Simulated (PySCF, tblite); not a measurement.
# C₄H₈AlBrSi: geometry, infrared bands and NMR shifts

What infrared bands and NMR shifts should C₄H₈AlBrSi (`[SiH3]CC#C[CH2][AlH][Br]`) show?

Programs: tblite 0.8.0 and PySCF 2.14.0, with density-fitted response routines of our own. Each step states its level of theory. These are calculated values for one molecule in the gas phase, unless marked as measured. Atoms are numbered from 0 throughout.

### 1 Starting geometry

15 atoms, charge 0, multiplicity 1; geometry from: force field or distance geometry start.

Bonds of the start (Å): Si0–C1 1.86, C1–C2 1.49, C2–C3 1.19, C3–C4 1.48, C4–Al5 2.01, Al5–Br6 2.39, Si0–H7 1.45, Si0–H8 1.47, Si0–H9 1.47, C1–H10 1.09, C1–H11 1.12, C4–H12 1.12, C4–H13 1.11, Al5–H14 1.62.

### 2 Relaxing the molecule with GFN2-xTB

What the job is given:

```
{"job": {"kind": "relax", "xc": "GFN2-xTB", "basis": "xTB"}, "charge": 0, "multiplicity": 1}
Si    -2.607800     0.813100     0.206900
C     -1.882300    -0.723300    -0.557100
C     -0.438800    -0.805500    -0.198000
C      0.721600    -0.854200     0.070900
C      2.154000    -0.911800     0.423800
Al     3.109000     0.628800    -0.454400
Br     4.812100     1.716200     0.823500
H     -3.996800     0.909600    -0.203500
H     -1.892000     1.996900    -0.292500
H     -2.496800     0.798900     1.669900
H     -2.068900    -0.805700    -1.627700
H     -2.375200    -1.594100    -0.055100
H      2.218400    -0.811900     1.539100
H      2.564700    -1.877900     0.055300
H      2.174400     1.529000    -1.423100
```

Started as:

```sh
> OMP_NUM_THREADS=1 python probes_run.py task.json out
```

This one command runs all jobs of the session in turn.

The log of the run:

```text
step      E/eV     max force
  0    -530.58959    2.402
  1    -530.65071    4.813
  2    -530.85965    1.188
  3    -530.95421    1.103
  4    -531.02525    1.003
  5    -531.06121    0.647
  6    -531.07800    0.340
  7    -531.08762    0.337
  8    -531.09707    0.264
  9    -531.10260    0.225
 10    -531.10615    0.189
 11    -531.10873    0.174
 12    -531.11150    0.194
 13    -531.11459    0.224
 14    -531.11725    0.163
 15    -531.11893    0.107
 16    -531.11999    0.094
 17    -531.12091    0.099
 18    -531.12179    0.088
 19    -531.12255    0.093
 20    -531.12324    0.085
 21    -531.12409    0.082
 22    -531.12530    0.103
 23    -531.12682    0.117
 24    -531.12828    0.104
 25    -531.12932    0.092
 26    -531.12995    0.064
 27    -531.13038    0.051
 28    -531.13076    0.051
 29    -531.13114    0.057
 30    -531.13157    0.063
 31    -531.13207    0.071
 32    -531.13263    0.078
 33    -531.13324    0.079
 34    -531.13393    0.092
 35    -531.13482    0.090
 36    -531.13602    0.102
 37    -531.13754    0.093
 38    -531.13911    0.094
 39    -531.14039    0.115
 40    -531.14147    0.123
 41    -531.14279    0.124
 42    -531.14481    0.117
 43    -531.14769    0.140
 44    -531.15058    0.144
 45    -531.15229    0.133
 46    -531.15392    0.115
 47    -531.15466    0.112
 48    -531.15564    0.071
 49    -531.15664    0.104
 50    -531.15805    0.133
 51    -531.15903    0.094
 52    -531.15993    0.083
 53    -531.16083    0.093
 54    -531.16159    0.112
 55    -531.16208    0.089
 56    -531.16238    0.040
 57    -531.16262    0.044
 58    -531.16293    0.076
 59    -531.16331    0.070
 60    -531.16364    0.054
 61    -531.16392    0.044
 62    -531.16417    0.066
 63    -531.16436    0.060
 64    -531.16448    0.029
 65    -531.16457    0.021
 66    -531.16465    0.035
 67    -531.16474    0.046
 68    -531.16484    0.034
 69    -531.16497    0.030
 70    -531.16513    0.038
 71    -531.16537    0.067
 72    -531.16566    0.077
 73    -531.16594    0.052
 74    -531.16618    0.039
 75    -531.16644    0.047
 76    -531.16678    0.084
 77    -531.16712    0.101
 78    -531.16740    0.060
 79    -531.16756    0.023
 80    -531.16762    0.026
 81    -531.16770    0.026
 82    -531.16777    0.016
 83    -531.16782    0.011
 84    -531.16784    0.014
 85    -531.16786    0.016
 86    -531.16789    0.014
 87    -531.16793    0.013
 88    -531.16797    0.013
 89    -531.16799    0.012
 90    -531.16800    0.011
 91    -531.16803    0.010
```

Hardware: 1 thread of Arm Neoverse V2, shared host.

Along the way: (not every step is listed)

```csv
step,energy from step 0 (eV),largest force (eV/Å)
0,0.0000,2.4024
1,-0.0611,4.8127
2,-0.2701,1.1876
3,-0.3646,1.1027
4,-0.4357,1.0026
5,-0.4716,0.6467
6,-0.4884,0.3399
7,-0.4980,0.3375
8,-0.5075,0.2635
15,-0.5293,0.1066
22,-0.5357,0.1027
29,-0.5415,0.0573
36,-0.5464,0.1023
43,-0.5581,0.1404
50,-0.5685,0.1326
57,-0.5730,0.0438
64,-0.5749,0.0289
71,-0.5758,0.0671
78,-0.5778,0.0602
85,-0.5783,0.0158
86,-0.5783,0.0142
87,-0.5783,0.0134
88,-0.5784,0.0127
89,-0.5784,0.0124
90,-0.5784,0.0110
91,-0.5784,0.0098
```

Close pairs (by a distance rule), those that changed most:

```csv
bond,before (Å),after (Å),change (Å)
Al5–Br6,2.391,2.260,-0.131
Al5–H14,1.619,1.533,-0.087
Si0–C1,1.863,1.913,+0.050
C1–C2,1.490,1.443,-0.047
C1–H11,1.119,1.093,-0.026
C4–H12,1.122,1.099,-0.023
C3–C4,1.476,1.455,-0.022
C4–Al5,2.014,1.997,-0.017
```

The final coordinates are the input of the step that follows.

### 3 Infrared spectrum with GFN2-xTB

What the job is given:

```
{"job": {"kind": "ir", "xc": "GFN2-xTB", "basis": "xTB"}, "charge": 0, "multiplicity": 1}
Si    -2.545151     0.882034     0.152255
C     -1.740744    -0.682529    -0.600055
C     -0.358739    -0.796043    -0.200703
C      0.773887    -0.925302     0.187218
C      2.162734    -1.020745     0.609384
Al     2.715499     0.744808    -0.143538
Br     4.779970     1.662435    -0.092557
H     -3.952545     0.897331    -0.253840
H     -1.850662     2.066461    -0.351980
H     -2.435496     0.814047     1.610444
H     -1.793896    -0.639170    -1.690478
H     -2.283841    -1.577113    -0.283363
H      2.217437    -1.126003     1.701598
H      2.631618    -1.916545     0.180291
H      1.675517     1.624326    -0.846587
```

The log of the run:

```text
mode    cm-1     km/mol
  1      10.6      0.36
  2      37.5      0.89
  3      42.6      0.69
  4      94.1      4.05
  5     101.3      0.27
  6     117.6      7.35
  7     216.7      8.08
  8     237.4      7.92
  9     290.2      6.94
 10     350.5      3.52
 11     368.3     20.02
 12     435.2     36.59
 13     497.4     28.98
 14     527.9     54.76
 15     552.8     85.09
 16     623.9    194.39
 17     647.9    183.97
 18     713.0     13.15
 19     756.1      0.63
 20     782.2    210.18
 21     785.3    215.35
 22     786.6    452.63
 23     804.8     11.25
 24    1037.5      0.25
 25    1058.2     20.53
 26    1114.0      3.55
 27    1171.5     20.62
 28    1220.6    113.46
 29    1406.2      4.02
 30    1438.2      1.66
 31    1840.1    191.98
 32    2257.1    391.91
 33    2266.6    310.18
 34    2276.9    244.75
 35    2358.0      7.44
 36    2860.6     11.01
 37    2882.5     26.56
 38    2939.9     42.41
 39    2958.9     41.12
```

Which atoms move in the most intense modes:

```csv
cm⁻¹,km/mol,atoms
624,194.4,"H14 84 %, C4 12 %"
782,210.2,"H8 42 %, H7 29 %"
785,215.3,"H9 53 %, H7 18 %, H8 14 %"
787,452.6,"H7 34 %, H9 27 %, H8 25 %, Si0 12 %"
1840,192.0,H14 96 %
2257,391.9,H7 97 %
2267,310.2,H9 95 %
2277,244.8,H8 95 %
```

### 4 Nuclear shieldings: PBE0/pcSseg-1

The job, as its differences from that of step 3:

```diff
@@ -1,2 +1,2 @@
-{"job": {"kind": "ir", "xc": "GFN2-xTB", "basis": "xTB"}, "charge": 0, "multiplicity": 1}
+{"job": {"kind": "nmr", "xc": "PBE0", "basis": "pcSseg-1"}, "charge": 0, "multiplicity": 1}
 Si    -2.545151     0.882034     0.152255
```

Method: GIAO PBE0/pcSseg-1 NMR shielding, non-relativistic, gas phase.

The log of the run:

```text
coarse grid: 60592 points
cycle   1  E = -3262.2136703800  dE = -6.560e-01  |g| = 7.754e-01  |ddm| = 4.064e+00
cycle   2  E = -3262.2206807424  dE = -7.010e-03  |g| = 4.797e-01  |ddm| = 1.194e+00
cycle   3  E = -3262.2646867866  dE = -4.401e-02  |g| = 1.372e-01  |ddm| = 8.199e-01
cycle   4  E = -3262.2701878561  dE = -5.501e-03  |g| = 2.461e-02  |ddm| = 2.229e-01
cycle   5  E = -3262.2702302436  dE = -4.239e-05  |g| = 1.809e-02  |ddm| = 3.297e-02
cycle   6  E = -3262.2703104929  dE = -8.025e-05  |g| = 2.107e-03  |ddm| = 1.526e-02
cycle   7  E = -3262.2703115148  dE = -1.022e-06  |g| = 6.648e-04  |ddm| = 3.049e-03
final grid: 124704 points
cycle   8  E = -3262.2703043443  dE =  1.963e-08  |g| = 7.899e-04  |ddm| = 3.496e-03
cycle   9  E = -3262.2703041220  dE =  2.222e-07  |g| = 1.221e-03  |ddm| = 2.119e-03
cycle  10  E = -3262.2703045082  dE = -3.862e-07  |g| = 2.947e-04  |ddm| = 1.264e-03
cycle  11  E = -3262.2703045301  dE = -2.184e-08  |g| = 2.858e-05  |ddm| = 2.457e-04
cycle  12  E = -3262.2703045302  dE = -1.319e-10  |g| = 2.049e-06  |ddm| = 2.596e-05
converged SCF energy = -3262.2703045302

GIAO shielding tensors (ppm)
atom      isotropic    diamagn.    paramagn.     s11        s22        s33       span
  0 Si     417.927     879.398    -461.471    387.502    405.760    460.519     73.017
  1 C      186.411     254.765     -68.355    175.540    180.202    203.490     27.950
  2 C       98.961     267.589    -168.628      8.079     23.604    265.199    257.121
  3 C      103.531     268.828    -165.298     16.725     28.571    265.296    248.571
  4 C      181.741     258.395     -76.653    175.724    177.066    192.434     16.709
  5 Al     327.938     794.037    -466.099    274.432    348.646    360.735     86.303
  6 Br    2437.152    3124.301    -687.148   2025.586   2535.223   2750.648    725.063
  7 H       27.741      28.151      -0.410     24.337     25.196     33.691      9.353
  8 H       27.747      29.385      -1.637     24.442     26.760     32.040      7.598
  9 H       27.814      29.325      -1.511     24.767     26.374     32.301      7.534
 10 H       29.900      30.264      -0.364     24.514     28.556     36.631     12.117
 11 H       29.793      29.230       0.563     23.986     28.319     37.075     13.090
 12 H       29.808      30.517      -0.709     24.466     28.683     36.276     11.810
 13 H       29.803      29.304       0.499     24.326     28.497     36.585     12.259
 14 H       26.280      30.116      -3.836     21.739     25.798     31.304      9.565
```

Wall time 25 s (1 thread of Arm Neoverse V2, shared host); peak memory 0.83 GiB.

Shifts follow as δ = σ(reference) − σ, with reference shieldings (ppm) from runs at the same level and on the same kind of geometry: ¹H TMS 31.72, ¹³C TMS 186.9, ²⁹Si TMS 349.2, ²⁷Al AlH4- 490.0, ⁷⁹Br HBr 2622. The references are single molecules in the gas phase. Shifts against hydride references such as AlH4− lie on their own scale. Atoms listed in one row are averaged.

```csv
atoms,environment,σ (ppm),δ (ppm)
C2,alkyne carbon,99.0,88.0
C3,alkyne carbon,103.5,83.4
C4,propargylic sp3 CH2 bonded to Al,181.7,5.2
C1,propargylic sp3 CH2 bonded to Si,186.4,0.5
H14,"hydrogen on an aluminium bonded to C, Br",26.28,5.44
"H7, H8, H9",hydrogen on a silicon bonded to C,27.77,3.95
"H12, H13",hydrogen on a propargylic sp3 CH2 bonded to Al,29.81,1.91
"H10, H11",hydrogen on a propargylic sp3 CH2 bonded to Si,29.85,1.87
Si0,"silicon bonded to C, 3 H",417.9,-68.8
Al5,"aluminium bonded to C, Br, H",327.9,162.0
Br6,bromine bonded to Al,2437,185
```

Charges from the same density, by scheme (e):

```csv
atoms,Mulliken,IAO,Hirshfeld,ESP fit
Si0,0.52,0.63,0.33,0.47
C1,-0.48,-0.54,-0.14,-0.24
C2,-0.10,-0.07,-0.06,-0.29
C3,-0.19,-0.09,-0.08,0.19
C4,-0.55,-0.62,-0.19,-0.72
Al5,0.92,0.85,0.50,0.81
Br6,-0.39,-0.29,-0.19,-0.31
```

Mayer bond orders: Si0–C1 0.88, C1–C2 1.13, C2–C3 2.57, C3–C4 1.08, C4–Al5 0.81, Al5–Br6 0.98.

### 5 Outcome

```
                                                              quantity                       value
                             strongest single infrared mode (GFN2-xTB)        787 cm⁻¹, 453 km/mol
                                          zero-point energy (GFN2-xTB)               58.4 kcal/mol
                                ¹³C shifts against TMS (PBE0/pcSseg-1)    88.0, 83.4, 5.2, 0.5 ppm
¹H shifts against TMS (PBE0/pcSseg-1, means over atoms taken as alike)  5.44, 3.95, 1.91, 1.87 ppm
                               ²⁹Si shifts against TMS (PBE0/pcSseg-1)                   -68.8 ppm
                             ²⁷Al shifts against AlH4- (PBE0/pcSseg-1)                   162.0 ppm
                               ⁷⁹Br shifts against HBr (PBE0/pcSseg-1)                     185 ppm
```

Relaxing lowered the energy by 0.578 eV in 91 steps; the close pair that moved most is Al5–Br6, from 2.391 to 2.260 Å. All 39 modes are real, so the xTB geometry is a minimum. Unscaled tight-binding wavenumbers are off by several per cent, some by more. Its intensities can rank the bands wrongly. At PBE0/pcSseg-1: Shielding is most anisotropic at Br6 (span 725 ppm, paramagnetic term -687 ppm). Spin-orbit coupling is left out, which matters for shieldings and couplings at and beside the heavy atoms.
